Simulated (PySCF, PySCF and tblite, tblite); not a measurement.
# C₆H₁₀N₂: a path driven as rotation about a bond, and NMR exchange, part 2 of 2

PySCF and tblite. Atoms count from 0. Earlier steps stand in the parts before.

## 7. Shieldings, saddle of leg 1: PBE0/pcSseg-1

Job settings and geometry (Å):

```
{"job": {"kind": "nmr", "xc": "PBE0", "basis": "pcSseg-1", "pop": false}, "charge": 0, "multiplicity": 1}
C      1.432722     0.279868    -1.697558
C      0.927958     0.286336    -0.482261
C      1.304450     0.887592     0.840765
N      0.256429     0.079178     1.484992
C     -0.273471    -0.348075     0.179221
C     -0.437516    -1.854910     0.033666
C     -1.548034     0.372905    -0.241073
N     -2.115898     1.221803     0.434760
H      0.968054    -0.265026    -2.501487
H      2.336182     0.816747    -1.933559
H      2.303739     0.643449     1.210503
H      1.161310     1.972875     0.888264
H     -0.419773     0.605720     2.030825
H      0.484954    -2.349788     0.324429
H     -1.240964    -2.204079     0.678125
H     -0.669221    -2.108754    -0.997776
H     -1.912783     0.065417    -1.239226
H     -2.558140     1.898742     0.987391
```

Log:

```text
coarse grid: 14840 points
cycle   1  E = -343.4805343827  dE =  1.253e+00  |g| = 5.209e-01  |ddm| = 3.922e+00
cycle   2  E = -343.4453212195  dE =  3.521e-02  |g| = 6.784e-01  |ddm| = 1.019e+00
cycle   3  E = -343.5411908508  dE = -9.587e-02  |g| = 1.427e-01  |ddm| = 6.142e-01
cycle   4  E = -343.5457402620  dE = -4.549e-03  |g| = 3.728e-02  |ddm| = 1.686e-01
cycle   5  E = -343.5460335133  dE = -2.933e-04  |g| = 1.155e-02  |ddm| = 4.692e-02
cycle   6  E = -343.5460584218  dE = -2.491e-05  |g| = 4.101e-03  |ddm| = 1.363e-02
cycle   7  E = -343.5460621591  dE = -3.737e-06  |g| = 9.739e-04  |ddm| = 4.661e-03
final grid: 142952 points
cycle   8  E = -343.5910680477  dE = -4.970e-05  |g| = 7.741e-03  |ddm| = 4.548e-02
cycle   9  E = -343.5910661773  dE =  1.870e-06  |g| = 8.292e-03  |ddm| = 1.770e-02
cycle  10  E = -343.5910834378  dE = -1.726e-05  |g| = 1.160e-03  |ddm| = 9.817e-03
cycle  11  E = -343.5910837234  dE = -2.856e-07  |g| = 3.140e-04  |ddm| = 1.342e-03
cycle  12  E = -343.5910837442  dE = -2.082e-08  |g| = 1.118e-04  |ddm| = 3.157e-04
cycle  13  E = -343.5910837469  dE = -2.609e-09  |g| = 2.683e-05  |ddm| = 1.094e-04
cycle  14  E = -343.5910837470  dE = -1.412e-10  |g| = 1.181e-05  |ddm| = 3.596e-05
converged SCF energy = -343.5910837470

GIAO shielding tensors (ppm)
atom      isotropic    diamagn.    paramagn.     s11        s22        s33       span
  0 C       77.089     253.485    -176.395    -30.522     90.801    170.988    201.510
  1 C       27.027     262.047    -235.020    -82.843     24.265    139.659    222.502
  2 C      134.159     246.719    -112.560    112.421    129.205    160.852     48.432
  3 N      231.003     322.081     -91.078    191.353    224.697    276.959     85.606
  4 C      109.074     248.393    -139.319     84.132    115.367    127.724     43.592
  5 C      161.536     244.262     -82.726    148.515    153.030    183.063     34.549
  6 C       29.761     250.595    -220.833    -35.767     18.956    106.095    141.863
  7 N      -99.049     325.824    -424.873   -599.622    -47.046    349.522    949.144
  8 H       26.423      31.664      -5.240     22.794     25.405     31.070      8.276
  9 H       26.615      29.510      -2.895     23.825     25.613     30.405      6.581
 10 H       27.633      29.090      -1.457     23.843     25.653     33.404      9.561
 11 H       27.909      30.275      -2.366     24.173     26.678     32.876      8.703
 12 H       29.577      34.802      -5.225     24.371     26.818     37.544     13.173
 13 H       29.995      29.671       0.324     26.606     28.581     34.799      8.193
 14 H       30.663      29.257       1.406     26.731     28.410     36.849     10.118
 15 H       30.129      30.231      -0.102     26.362     28.186     35.840      9.478
 16 H       22.573      29.459      -6.886     19.716     21.475     26.528      6.812
 17 H       10.911      33.524     -22.613    -11.272     20.551     23.453     34.725
```

Run time: 1.7 min. Hardware: 1 thread of Intel Xeon at 2.50GHz, shared host; peak memory 0.86 GiB.

Key values: HOMO -6.02 eV, LUMO -0.29 eV; dipole 1.26 D.

## 8. Shieldings, end: PBE0/pcSseg-1

Job settings and geometry (Å):

```
{"job": {"kind": "nmr", "xc": "PBE0", "basis": "pcSseg-1", "pop": false}, "charge": 0, "multiplicity": 1}
C      1.403305     0.294108    -1.686383
C      0.885577     0.308168    -0.478134
C      1.246275     0.915617     0.846943
N      0.193968     0.107107     1.475573
C     -0.334115    -0.320073     0.170637
C     -0.477027    -1.833101     0.046557
C     -1.582679     0.375941    -0.316010
N     -2.229417     1.301396     0.224897
H      0.942711    -0.247309    -2.494817
H      2.313837     0.823158    -1.911715
H      2.241364     0.678044     1.231808
H      1.099660     2.001862     0.884303
H     -0.452215     0.592052     2.089459
H      0.430712    -2.310178     0.405213
H     -1.315340    -2.178347     0.647531
H     -0.642206    -2.111405    -0.991008
H     -1.941899     0.027698    -1.280227
H     -1.869835     1.618076     1.127853
```

Log:

```text
coarse grid: 14840 points
cycle   1  E = -343.5201456159  dE =  1.184e+00  |g| = 5.098e-01  |ddm| = 3.904e+00
cycle   2  E = -343.4808628658  dE =  3.928e-02  |g| = 6.839e-01  |ddm| = 1.148e+00
cycle   3  E = -343.5789273623  dE = -9.806e-02  |g| = 1.464e-01  |ddm| = 6.620e-01
cycle   4  E = -343.5836793332  dE = -4.752e-03  |g| = 4.075e-02  |ddm| = 1.677e-01
cycle   5  E = -343.5840433372  dE = -3.640e-04  |g| = 1.134e-02  |ddm| = 5.269e-02
cycle   6  E = -343.5840676672  dE = -2.433e-05  |g| = 4.025e-03  |ddm| = 1.395e-02
cycle   7  E = -343.5840711750  dE = -3.508e-06  |g| = 9.577e-04  |ddm| = 4.394e-03
final grid: 142952 points
cycle   8  E = -343.6287218260  dE = -5.228e-05  |g| = 7.768e-03  |ddm| = 4.528e-02
cycle   9  E = -343.6287204689  dE =  1.357e-06  |g| = 8.209e-03  |ddm| = 1.772e-02
cycle  10  E = -343.6287373359  dE = -1.687e-05  |g| = 1.048e-03  |ddm| = 9.552e-03
cycle  11  E = -343.6287375631  dE = -2.272e-07  |g| = 3.456e-04  |ddm| = 1.277e-03
cycle  12  E = -343.6287375892  dE = -2.606e-08  |g| = 1.200e-04  |ddm| = 3.590e-04
cycle  13  E = -343.6287375921  dE = -2.952e-09  |g| = 3.140e-05  |ddm| = 1.141e-04
cycle  14  E = -343.6287375923  dE = -1.985e-10  |g| = 1.283e-05  |ddm| = 3.980e-05
converged SCF energy = -343.6287375923

GIAO shielding tensors (ppm)
atom      isotropic    diamagn.    paramagn.     s11        s22        s33       span
  0 C       75.597     253.584    -177.987    -33.429     88.651    171.569    204.998
  1 C       27.583     263.442    -235.859    -81.500     25.422    138.826    220.325
  2 C      133.417     247.089    -113.672    111.241    128.240    160.771     49.530
  3 N      235.707     322.300     -86.593    189.570    235.724    281.827     92.257
  4 C      111.962     249.345    -137.383     91.673    116.147    128.066     36.393
  5 C      159.349     244.960     -85.611    141.792    152.796    183.459     41.667
  6 C       11.176     251.906    -240.730   -108.605     27.317    114.816    223.421
  7 N      -55.310     323.492    -378.802   -367.127    -79.515    280.712    647.839
  8 H       26.401      31.826      -5.425     22.708     25.451     31.043      8.335
  9 H       26.561      29.660      -3.099     23.686     25.582     30.416      6.730
 10 H       27.507      29.328      -1.820     23.697     25.545     33.280      9.583
 11 H       27.618      30.708      -3.090     23.923     26.282     32.649      8.726
 12 H       30.116      35.553      -5.437     24.988     27.126     38.234     13.246
 13 H       30.022      30.067      -0.045     26.463     28.647     34.956      8.493
 14 H       30.528      29.602       0.926     26.872     28.232     36.479      9.606
 15 H       30.332      30.639      -0.307     26.685     28.291     36.020      9.335
 16 H       23.826      30.837      -7.012     21.646     22.075     27.756      6.110
 17 H       21.104      36.160     -15.056     11.545     23.655     28.112     16.567
```

It took 1.8 min on 1 thread of Intel Xeon at 2.50GHz, shared host; peak memory 0.86 GiB.

This run: HOMO -6.73 eV, LUMO -0.41 eV; dipole 1.54 D.

## 9. Kinetics and line shapes

Job settings and geometry (Å):

```
{"job": {"smiles": "C=C1CNC1(C)C=N", "charge": 0, "mult": 1, "motion": "rotation", "what": "imine", "atoms": [6, 7], "drives": [{"terms": [["t", [4, 6, 7, 17], 0.5], ["t", [16, 6, 7, 17], 0.5]], "by": 180, "n": 12}], "study": "path", "level": {"kind": "nmr", "xc": "PBE0", "basis": "pcSseg-1"}, "fields": [200, 500, 900], "first": 0, "seed": 179, "kind": "path"}, "charge": 0, "multiplicity": 1}
C      1.456917     0.324660    -1.630571
C      0.952756     0.278615    -0.417306
C      1.361102     0.747784     0.947482
N      0.260354    -0.036747     1.529441
C     -0.294933    -0.331115     0.198505
C     -0.522548    -1.816966    -0.056943
C     -1.500296     0.478868    -0.172091
N     -1.941301     1.349070     0.616565
H      0.956540    -0.123632    -2.472238
H      2.397828     0.810099    -1.828820
H      2.341937     0.412307     1.294632
H      1.285932     1.832441     1.076702
H     -0.380240     0.490090     2.113041
H      0.374820    -2.366247     0.212038
H     -1.348187    -2.175234     0.553164
H     -0.747642    -1.991163    -1.106280
H     -1.910702     0.249426    -1.165434
H     -2.751095     1.874062     0.296458
```

Log:

```text
stationary points (kcal/mol above the start)
  n  kind          group   xTB      DFT    lowest mode
  0  minimum      C1       0.00     0.00      84.5
  1  saddle       C1      21.41    26.91   -1106.3
  2  minimum      C1       0.62     3.16      56.4

GFN2-xTB energies: T/K, barrier G, reaction G (kcal/mol), k forward, k back (1/s)
 150.00    19.50     0.52    1.2e-16   6.86e-16
 200.00    19.48     0.51   2.14e-09   7.74e-09
 250.00    19.46     0.50   5.12e-05   0.000141
 298.15    19.42     0.50     0.0359     0.0835
 350.00    19.39     0.50       5.72       11.7
 400.00    19.35     0.49        224        417
 500.00    19.27     0.49   3.93e+04   6.45e+04

PBE0/pcSseg-1 + D3(BJ) energies: T/K, barrier G, reaction G (kcal/mol), k forward, k back (1/s)
 150.00    25.00     3.06   1.17e-24   3.35e-20
 200.00    24.98     3.05    2.1e-15   4.53e-12
 250.00    24.95     3.04   7.98e-10   3.66e-07
 298.15    24.92     3.04   3.35e-06   0.000566
 350.00    24.89     3.04    0.00211      0.166
 400.00    24.85     3.03      0.222       10.1
 500.00    24.77     3.03        155   3.29e+03
```

Barriers by level (kcal/mol; entropies in cal/(mol K)). Zero-point and thermal terms come from xTB in every row. ΔG‡ leaves symmetry out; the rate counts one path; effective ΔG‡, where given, is the barrier that would give that rate by Eyring's equation alone:

```
                 level    ΔE‡  with zero-point    ΔH‡  ΔS‡  ΔG‡ (298 K)  ΔE of reaction  k at 298 K (1/s)  effective ΔG‡
              GFN2-xTB  21.41            19.53  19.67  0.8        19.42            0.62             0.036          19.42
PBE0/pcSseg-1 + D3(BJ)  26.91            25.03  25.17  0.8        24.92            3.16           3.4e-06          24.92
```

Sites that the driver pairs across this motion, and where their lines would merge (no couplings; faster rotations or exchange between molecules can average them sooner):

```
nucleus        sites: shielding (ppm)  proton frequency (MHz)  spread (Hz)  coalescence (K)  lines at 298 K
     1H  H12: 28.74; H12 (end): 30.12                     900         1239        not given               –
    15N    N7: -66.1; N7 (end): -55.3                     900          988        not given               –
    13C      C1: 24.0; C1 (end): 27.6                     900          818        not given               –
    15N    N3: 229.9; N3 (end): 235.7                     900          531        not given               –
    13C       C6: 9.1; C6 (end): 11.2                     900          467        not given               –
     1H  H16: 23.41; H16 (end): 23.83                     900          370        not given               –
    13C      C0: 76.6; C0 (end): 75.6                     900          237        not given               –
    13C    C2: 134.1; C2 (end): 133.4                     900          157        not given               –
```

A dash: the driver gave no coalescence for this row (it judged the minor form too scarce).

Rows that set an atom against itself at the end compare its shielding in the two forms.

## 10. What came out

What follows sums up all 2 parts.

| quantity | value |
| --- | --- |
| barrier (PBE0/pcSseg-1 + D3(BJ)) | ΔE‡ 26.9, ΔG‡(298 K) 24.9 kcal/mol |
| barrier (GFN2-xTB) | ΔE‡ 21.4 kcal/mol |
| rate at 298 K | 3.4e-06 s⁻¹ |
| end of the path | 3.2 kcal/mol from the start |
| stages that failed or stayed incomplete | 1 |

In words: The saddle has a nearly straight angle, C6–N7–H17 (179°), which it lacks at the start: the motion passes through an in-plane inversion or a T-shaped form rather than a plain rotation or pyramidal inversion. DFT puts the top 26.9 kcal/mol above the start (xTB: 21.4); the rate from the DFT barrier is 3.4e-06 s⁻¹ at 298 K. An error of 1.4 kcal/mol changes that rate tenfold. The moving atom is hydrogen and the barrier is narrow, so tunnelling, which is left out, should speed the exchange.
